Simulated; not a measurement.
# RaB2 (AlB2 type): a single-point run

Aim: a sound single-point run of RaB2 (AlB2 type). The structure is shown as the input types it.

Method: DFT PBE, scalar-relativistic, plane waves, PAW.

1 further run of the same task is left out (it didn't finish).

## (1) Starting point

Symmetry: P6/mmm, No. 191, hexagonal system. Conventional cell: a = 3.380 Å, b = 3.380 Å, c = 5.058 Å, α = 90.00°, β = 90.00°, γ = 120.00°. Ra (site symmetry 6/mmm) is surrounded by 12 B at 3.19 Å and 6 Ra at 3.38 Å. B (site symmetry -6m2) is surrounded by 3 B at 1.95 Å.

Structure file:

```cif
data_structure
_symmetry_space_group_name_H-M 'P6/mmm'
_symmetry_Int_Tables_number 191
_cell_length_a 3.3795
_cell_length_b 3.3795
_cell_length_c 5.0584
_cell_angle_alpha 90.000
_cell_angle_beta 90.000
_cell_angle_gamma 120.000
_cell_volume 50.03
loop_
_atom_site_label
_atom_site_type_symbol
_atom_site_symmetry_multiplicity
_atom_site_Wyckoff_symbol
_atom_site_fract_x
_atom_site_fract_y
_atom_site_fract_z
_atom_site_occupancy
Ra1 Ra 1 a 0.00000 0.00000 0.00000 1
B1 B 2 d 0.33333 0.66667 0.50000 1
```

## (2) The run

Contents of input.yaml:

```yaml
crystal:
  lattice:
    - [3.379504826357, 0.0, 0.0]
    - [-1.689752413178, 2.926737031837, 0.0]
    - [0.0, 0.0, 5.0584110516]
  atoms:
    - { symbol: Ra, position: [0.0, 0.0, 0.0] }
    - { symbol: B, position: [0.3333333333333, 0.6666666666667, 0.5] }
    - { symbol: B, position: [0.6666666666667, 0.3333333333333, 0.5] }
basis:
  ecutwfc: 600
  ecutrho_ratio: 5
kpoints:
  mp_grid: { grid: [12, 12, 8] }
hamiltonian:
  xc: pbe
scf:
  occupations: { method: fermi_dirac, width: 0.3 }
  n_extra_bands: 0
  max_iter: 80
output:
  forces: true
  stress: true
```

Started as:

```
$ dft run input.yaml --threads 2 --pin off --max-ram 3072MiB --backend cpu --events-out ev --progress --plain --runs-dir out
```

Standard output:

```text
Error: inconsistent input (scf.n_extra_bands, scf.occupations.method): n_bands = 13 leaves no empty band above the 13 bands per channel that the deck's 26 electrons occupy, and the occupations search for the Fermi level (a smearing at a finite width, or tetrahedra): a level found among occupied bands alone can fill a metal as an insulator; raise scf.n_extra_bands until at least 14 bands are solved (omitted, it auto-derives to 18) (see scf.n_extra_bands in the input reference)
```

It took 0.1 s on 2 threads of Intel Xeon Platinum 8259CL at 2.50GHz (Skylake/Cascade Lake), shared host; peak memory 0.093 GiB.

## (3) Reading the log

The run ended at the input check. The line that matters: «inconsistent input (scf.n_extra_bands, scf.occupations.method): n_bands = 13 leaves no empty band above the 13 bands per channel that the deck's 26 electrons occupy ...»

Look at the input: scf.occupations.method is fermi_dirac; scf.occupations.width is 0.3; scf.n_extra_bands is 0. The band count leaves no room above the highest filled state.

The cure: set scf.occupations.method to gaussian, scf.occupations.width to 0.05 and scf.n_extra_bands to 12.

## (4) Again, with the input mended

Other changes include scf.max_iter, kpoints.band_path, output requests.

Contents of input.yaml:

```yaml
crystal:
  lattice:
    - [3.3795048264, 0.0, 0.0]
    - [-1.6897524132, 2.9267370318, 0.0]
    - [0.0, 0.0, 5.0584110516]
  atoms:
    - { symbol: Ra, position: [0.0, 0.0, 0.0] }
    - { symbol: B, position: [0.3333333333, 0.6666666667, 0.5] }
    - { symbol: B, position: [0.6666666667, 0.3333333333, 0.5] }
basis:
  ecutwfc: 600
  ecutrho_ratio: 5
kpoints:
  mp_grid: { grid: [12, 12, 8] }
  band_path:
    path:
      - [[0.0, 0.0, 0.0], [0.5, 0.0, 0.0], [0.33333333, 0.33333333, 0.0], [0.0, 0.0, 0.0], [0.0, 0.0, 0.5], [0.5, 0.0, 0.5], [0.33333333, 0.33333333, 0.5], [0.0, 0.0, 0.5]]
      - [[0.5, 0.0, 0.5], [0.5, 0.0, 0.0]]
      - [[0.33333333, 0.33333333, 0.5], [0.33333333, 0.33333333, 0.0]]
    npoints: 14
hamiltonian:
  xc: pbe
scf:
  occupations: { method: gaussian, width: 0.05 }
  n_extra_bands: 12
output:
  forces: true
  stress: true
  eigenvalues: true
  populations: true
  dos: { projected: true, de: 0.02, nscf_kmesh: { grid: [18, 18, 12] } }
  bader: true
  write_density: true
  write_potential: true
  elf: true
  volumetric_format: npy
```

Started as:

```
$ dft run input.yaml --threads 2 --pin off --max-ram 3072MiB --backend cpu --events-out ev --progress --plain --runs-dir out
```

Excerpt of the output:

```text
[...]
Basis set: ecut = 600 eV, 1689 PW (Γ), exchange–correlation on 64×64×96 points (8 copies of the dense FFT grid, shifted against one another)
[...]
k-points: 95 of 1152
[...]
SCF iter   1: F=—  HF=-15668.149415 eV  |F-HF|=—  |Δ(HF+E_count)|=         —  Δρ=3.19e-2  dr2=4.86e-1  ethr=3.10e-3  ⟨swp⟩=6.3  Hψ=13291  notcnv=0  defer=151
preconditioner: auto → none  [metal: Δε(μ)=0.007 eV  Ē_g=13.952 eV  σ=0.050 eV  W_gap=0.08  n_scr=8 (ndim 8)  ℏωp=19.6 eV  f_vac=0.000  D(μ)=2.47/eV (n_scr^D=22)  sad-step TF]
SCF iter   2: F=—  HF=-15668.095216 eV  |F-HF|=—  |Δ(HF+E_count)|=   5.42e-2  Δρ=1.92e-2  dr2=2.08e-1  ethr=1.87e-3  ⟨swp⟩=2.0  Hψ=3564  notcnv=0  defer=468
[...]
SCF iter   7: F=—  HF=-15668.054205 eV  |F-HF|=—  |Δ(HF+E_count)|=   9.83e-6  Δρ=2.85e-5  dr2=7.17e-7  ethr=1.39e-7  ⟨swp⟩=1.3  Hψ=2442  notcnv=0  defer=546
SCF iter   8: F=-15668.054205 eV  HF=-15668.054205 eV  |F-HF|=2.58e-9  |Δ(HF+E_count)|=   3.17e-8  Δρ=3.08e-6  dr2=5.07e-9  ethr=3.85e-10  ⟨swp⟩=16.1  Hψ=21622  notcnv=0
[...]
SCF converged after 8 iterations
Free energy (F): -15668.054205 eV
[...]
E sigma→0 (E₀):  -15668.052456 eV
[...]
Fermi energy:    13.206255 eV
[...]
  P = ⅓ Tr σ = 0.0002 GPa (0.002 kbar)
[...]
```

Run time: 38 s. Hardware: 2 threads of Intel Xeon Platinum 8259CL at 2.50GHz (Skylake/Cascade Lake), shared host; peak memory 0.7 GiB.

Density in a lattice plane of the grid's cell (edges 3.38 and 3.38 Å, at 0.500 of the third edge), which holds B.

Ten even steps from ' ' (0.06 e/Å³) to '@' (0.71 e/Å³):
```
        ..::--==++##%%%%%%%%**++--::....        
      ....::==++##%%@@@@@@##**==--::....        
    ..::--==++##%%@@@@@@@@##**==--::....        
....::--==++##%%%%@@@@@@%%##**==--::......    ..
::::--==**##%%####**##%%%%##**==--::::..........
--==++**%%%%##++====**%%%%##**++==----::::::::--
++**##%%@@%%**----++##@@@@%%**++======------====
**##%%@@@@%%##++**##@@@@@@%%##****++++++++++++**
%%%%@@@@@@@@%%##%%@@@@@@%%%%%%##################
%%%%%%@@@@%%%%%%%%@@@@%%%%%%@@@@%%%%%%%%@@@@%%%%
%%##################%%%%%%@@@@@@%%##%%@@@@@@@@%%
****++++++++++++****##%%@@@@@@##**++##%%@@@@%%##
++====------======++**%%@@@@##++----**%%@@%%##**
----::::::::----==++**##%%%%**====++##%%%%**++==
::..........::::--==**##%%%%##**####%%##**==--::
....    ......::--==**##%%@@@@@@%%%%##++==--::..
          ....::--==**##@@@@@@@@%%##++==--::..  
          ....::--==**##@@@@@@%%##++==::....    
          ....::--++**%%%%%%%%##++==--::..      
..        ..::--==++##%%%%%%##++==--::..        
```
Columns run along the first of these edges and rows up along the second, over one cell in 24 and 20 even steps from the bottom left corner. Atoms in the plane (fractional): B at (0.33, 0.67), B at (0.67, 0.33).

ELF in the same plane.

Values, 12 rows by 12 columns:
```
0.07 0.16 0.36 0.61 0.78 0.86 0.86 0.79 0.62 0.37 0.16 0.08
0.21 0.36 0.54 0.62 0.60 0.57 0.61 0.63 0.54 0.37 0.21 0.16
0.48 0.61 0.62 0.37 0.13 0.10 0.38 0.63 0.62 0.49 0.37 0.37
0.75 0.78 0.60 0.13 0.00 0.12 0.59 0.79 0.75 0.62 0.54 0.62
0.89 0.86 0.57 0.10 0.12 0.57 0.86 0.88 0.79 0.63 0.63 0.79
0.92 0.86 0.61 0.38 0.59 0.86 0.91 0.86 0.59 0.38 0.61 0.86
0.89 0.79 0.63 0.63 0.79 0.88 0.86 0.57 0.12 0.10 0.57 0.86
0.75 0.62 0.54 0.62 0.75 0.79 0.59 0.12 0.00 0.13 0.60 0.78
0.48 0.37 0.37 0.49 0.62 0.63 0.38 0.10 0.13 0.37 0.62 0.61
0.21 0.16 0.21 0.37 0.54 0.63 0.61 0.57 0.60 0.62 0.54 0.36
0.07 0.08 0.16 0.37 0.62 0.79 0.86 0.86 0.78 0.61 0.36 0.16
0.04 0.07 0.21 0.48 0.75 0.89 0.92 0.89 0.75 0.48 0.21 0.07
```
Columns run along the first of these edges and rows up along the second, over one cell in 12 and 12 even steps from the bottom left corner. Atoms in the plane (fractional): B at (0.33, 0.67), B at (0.67, 0.33).

Both are smooth fields of the valence electrons: close to the nuclei they are not physical.

Outside the cores ELF peaks at 0.92 on the B–B line, 1.0 Å from B.

## (5) What came out

```
                           quantity                      value
                          first try                    refused
                              cause              too few bands
                         second try    converged, 8 SCF cycles
energy (zero set by the potentials)             -15668.0542 eV
                           pressure                   0.00 GPa
                    gap on the mesh  none (metal on this mesh)
                      largest force                 0.000 eV/Å
```

In words: The mended input goes through in 8 SCF cycles.
